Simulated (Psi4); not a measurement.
# C4F6 (hexafluoro-1,3-butadiene): BHLYP/def2-SVP

Aim: the vertical ionisation energy of C4F6 (hexafluoro-1,3-butadiene) at BHLYP/def2-SVP, from 2 runs. 

The calculation is run with Psi4 1.11.

## (1) Starting point

C4F6 has 10 atoms, charge 0, and is taken as a singlet. SMILES: `FC(F)=C(F)C(F)=C(F)F`. The coordinates come from a PBE0-D4/def2-TZVP relaxation. This is one conformer, not always the lowest.

Bond lengths: F1–C2 1.305 Å, C2–F3 1.305 Å, C2–C4 1.331 Å, C4–F5 1.337 Å, C4–C6 1.449 Å, C6–F7 1.337 Å, C6–C8 1.331 Å, C8–F9 1.305 Å, C8–F10 1.305 Å. Some angles: F1–C2–F3 112.3°, F1–C2–C4 123.7°, F3–C2–C4 124.0°, C2–C4–F5 118.1°, C2–C4–C6 125.1°, F5–C4–C6 116.8°, C4–C6–F7 116.8°, C4–C6–C8 125.1°, F7–C6–C8 118.1°, C6–C8–F9 124.0°.

## (2) The energy at BHLYP/def2-SVP

job.json

```json
{
  "schema_name": "qcschema_input",
  "schema_version": 1,
  "molecule": {
    "schema_name": "qcschema_molecule",
    "schema_version": 2,
    "symbols": ["F", "C", "F", "C", "F", "C", "F", "C", "F", "F"],
    "geometry": [-3.88113841, 3.1422366, 2.60239854, -1.82965173, 1.80869467, 2.29951323, -0.41840426, 1.78754863, 4.32259733, -1.26167565, 0.58747806, 0.17636814, -2.81952807, 0.84393279, -1.79695947, 0.88794451, -1.0750274, -0.15431504, 1.62784788, -2.39874275, 1.86733287, 2.12117978, -1.42833059, -2.31670974, 1.64430739, -0.18816003, -4.39506833, 3.92915635, -3.07957328, -2.60513864],
    "molecular_charge": 0,
    "molecular_multiplicity": 1,
    "fix_symmetry": "c1"
  },
  "driver": "energy",
  "model": {
    "method": "bhhlyp",
    "basis": "def2-SVP"
  },
  "keywords": {
    "puream": true,
    "e_convergence": 1e-09,
    "d_convergence": 1e-08,
    "scf_type": "pk",
    "dft_radial_points": 99,
    "dft_spherical_points": 590,
    "scf_properties": ["QUADRUPOLE", "WIBERG_LOWDIN_INDICES", "MULLIKEN_CHARGES"]
  }
}
```

The run is started by

```
psi4 --qcschema job.json -n 1 --memory 2200MB
```

stdout, shortened:

```text
[...]
  Running in c1 symmetry.
[...]
  Nuclear repulsion =  564.449321351638559
[...]
  Multiplicity = 1
[...]
  Nalpha       = 39
  Nbeta        = 39
[...]
    Number of basis functions: 140
[...]
   @RKS iter   1:  -750.39106650996905   -1.53871e-01   3.64093e-03 ADIIS/DIIS
[...]
   @RKS iter  12:  -750.48986925776194   -2.27374e-12   6.94957e-09 DIIS
[...]
    Orbital Energies [Eh]
    ---------------------
    Doubly Occupied:
       1A    -25.380670     2A    -25.380625     3A    -25.378119
       4A    -25.378118     5A    -25.349654     6A    -25.349650
       7A    -10.804763     8A    -10.804737     9A    -10.725600
      10A    -10.725155    11A     -1.471927    12A     -1.471026
      13A     -1.409769    14A     -1.407365    15A     -1.400645
      16A     -1.393490    17A     -0.964927    18A     -0.907545
      19A     -0.791916    20A     -0.758641    21A     -0.725011
      22A     -0.713662    23A     -0.695174    24A     -0.682433
      25A     -0.663412    26A     -0.657666    27A     -0.638265
      28A     -0.594810    29A     -0.584000    30A     -0.580980
      31A     -0.579752    32A     -0.576151    33A     -0.575206
      34A     -0.557419    35A     -0.552028    36A     -0.549479
[...]
  @RKS Final Energy:  -750.48986925776194
   => Energetics <=
    Nuclear Repulsion Energy =            564.4493213516385595
    One-Electron Energy =               -2161.7460828192033659
    Two-Electron Energy =                 890.4636763543956022
    DFT Exchange-Correlation Energy =     -43.6567841445926348
    Empirical Dispersion Energy =           0.0000000000000000
    VV10 Nonlocal Energy =                  0.0000000000000000
    Total Energy =                       -750.4898692577619386
[...]
 Multipole Moments:
 ------------------------------------------------------------------------------------
     Multipole            Electronic (a.u.)      Nuclear  (a.u.)        Total (a.u.)
 ------------------------------------------------------------------------------------
 L = 1.  Multiply by 2.5417464519 to convert [e a0] to [Debye]
 Dipole X            :          0.0961653           -0.0304044            0.0657610
 Dipole Y            :          0.1254500           -0.0396456            0.0858044
 Dipole Z            :         -0.0056712            0.0017932           -0.0038780
 Magnitude           :                                                    0.1081755
 L = 2.  Multiply by 1.3450342976 to convert [e a0^2] to [Debye ang]
 Quadrupole XX       :       -496.4318506          457.1825005          -39.2493501
 Quadrupole XY       :        334.7748650         -332.9443397            1.8305253
[...]
  Mulliken Charges: (a.u.)
   Center  Symbol    Alpha    Beta     Spin     Total
       1     F     4.58657  4.58657  0.00000 -0.17315
       2     C     2.77288  2.77288  0.00000  0.45425
       3     F     4.58664  4.58664  0.00000 -0.17329
       4     C     2.93856  2.93856  0.00000  0.12288
       5     F     4.61534  4.61534  0.00000 -0.23069
       6     C     2.93856  2.93856  0.00000  0.12288
       7     F     4.61535  4.61535  0.00000 -0.23069
       8     C     2.77288  2.77288  0.00000  0.45424
       9     F     4.58665  4.58665  0.00000 -0.17330
      10     F     4.58657  4.58657  0.00000 -0.17314
[...]
```

The result, in JSON:

```text
{
 "driver": "energy",
 "model": {
  "method": "bhhlyp",
  "basis": "def2-SVP"
 },
 "success": true,
 "return_result": -750.4898692577619,
 "properties": {
  "calcinfo_nbasis": 140,
  "calcinfo_nmo": 140,
  "calcinfo_nalpha": 39,
  "calcinfo_nbeta": 39,
  "calcinfo_natom": 10,
  "nuclear_repulsion_energy": 564.4493213516386,
  "return_energy": -750.4898692577619,
  "scf_one_electron_energy": -2161.7460828192034,
  "scf_two_electron_energy": 890.4636763543956,
  "scf_xc_energy": -43.656784144592635,
  "scf_dipole_moment": [0.06576098748051096, 0.08580441734113364, -0.0038779985717751764],
  "scf_total_energy": -750.4898692577619,
  "scf_iterations": 12
 }
}
```

Run time: 20 s. Hardware: 1 thread of Intel Xeon 6975P-C (Granite Rapids), shared host; peak memory 1.1 GiB.

## (3) The doublet cation, same level

input.dat

```
memory 2200 MB

molecule {
  1 2
  F     -3.88113841     3.14223660     2.60239854
  C     -1.82965173     1.80869467     2.29951323
  F     -0.41840426     1.78754863     4.32259733
  C     -1.26167565     0.58747806     0.17636814
  F     -2.81952807     0.84393279    -1.79695947
  C      0.88794451    -1.07502740    -0.15431504
  F      1.62784788    -2.39874275     1.86733287
  C      2.12117978    -1.42833059    -2.31670974
  F      1.64430739    -0.18816003    -4.39506833
  F      3.92915635    -3.07957328    -2.60513864
  units au
  symmetry c1
}

set basis def2-SVP
set reference uks
set puream true
set e_convergence 1e-09
set d_convergence 1e-08
set scf_type pk
set dft_radial_points 99
set dft_spherical_points 590
set maxiter 100

e, wfn = energy('bhhlyp', return_wfn=True)
print_variables()
```

The run is started by

```
psi4 -n 1 input.dat output.dat
```

output.dat, shortened:

```text
[...]
  Running in c1 symmetry.
[...]
  Nuclear repulsion =  564.449321351638559
[...]
  Multiplicity = 2
[...]
  Nalpha       = 39
  Nbeta        = 38
[...]
    Number of basis functions: 140
[...]
   @UKS iter   1:  -750.04316717686754    1.94029e-01   3.63462e-03 ADIIS/DIIS
[...]
   @UKS iter  14:  -750.13938663221938   -6.82121e-12   7.87647e-09 DIIS
[...]
   @S^2 Observed:                7.708116499E-01
[...]
  @UKS Final Energy:  -750.13938663221938
   => Energetics <=
    Nuclear Repulsion Energy =            564.4493213516385595
    One-Electron Energy =               -2143.4942092922347001
    Two-Electron Energy =                 872.3132771966861583
    DFT Exchange-Correlation Energy =     -43.4077758883092812
    Empirical Dispersion Energy =           0.0000000000000000
    VV10 Nonlocal Energy =                  0.0000000000000000
    Total Energy =                       -750.1393866322193844
[...]
 Multipole Moments:
 ------------------------------------------------------------------------------------
     Multipole            Electronic (a.u.)      Nuclear  (a.u.)        Total (a.u.)
 ------------------------------------------------------------------------------------
 L = 1.  Multiply by 2.5417464519 to convert [e a0] to [Debye]
 Dipole X            :          0.1211726           -0.0304044            0.0907683
 Dipole Y            :          0.1581047           -0.0396456            0.1184591
 Dipole Z            :         -0.0071424            0.0017932           -0.0053492
 Magnitude           :                                                    0.1493320
[...]
```

Wall time 33 s (1 thread of Intel Xeon 6975P-C (Granite Rapids), shared host); peak memory 1.1 GiB.

## (4) What came out

At BHLYP/def2-SVP:

| quantity | value |
| --- | --- |
| singlet C4F6: total energy | -750.48987 Eh |
| singlet C4F6: dipole moment | 0.27 D |
| singlet C4F6: HOMO energy | -8.30 eV |
| singlet C4F6: LUMO energy | 0.01 eV |
| singlet C4F6: HOMO–LUMO gap | 8.31 eV |
| doublet cation: total energy | -750.13939 Eh |
| doublet cation: HOMO energy (highest over α and β) | -15.47 eV |
| doublet cation: LUMO energy (lowest over α and β) | -10.77 eV |
| doublet cation: ⟨S²⟩ | 0.771 |
| vertical ionisation energy (to the doublet cation) | 9.537 eV |

In words: The vertical ionisation energy comes to 9.54 eV (920 kJ/mol). −ε(HOMO) before ionisation, 8.30 eV, is 1.24 eV below this ionisation energy.
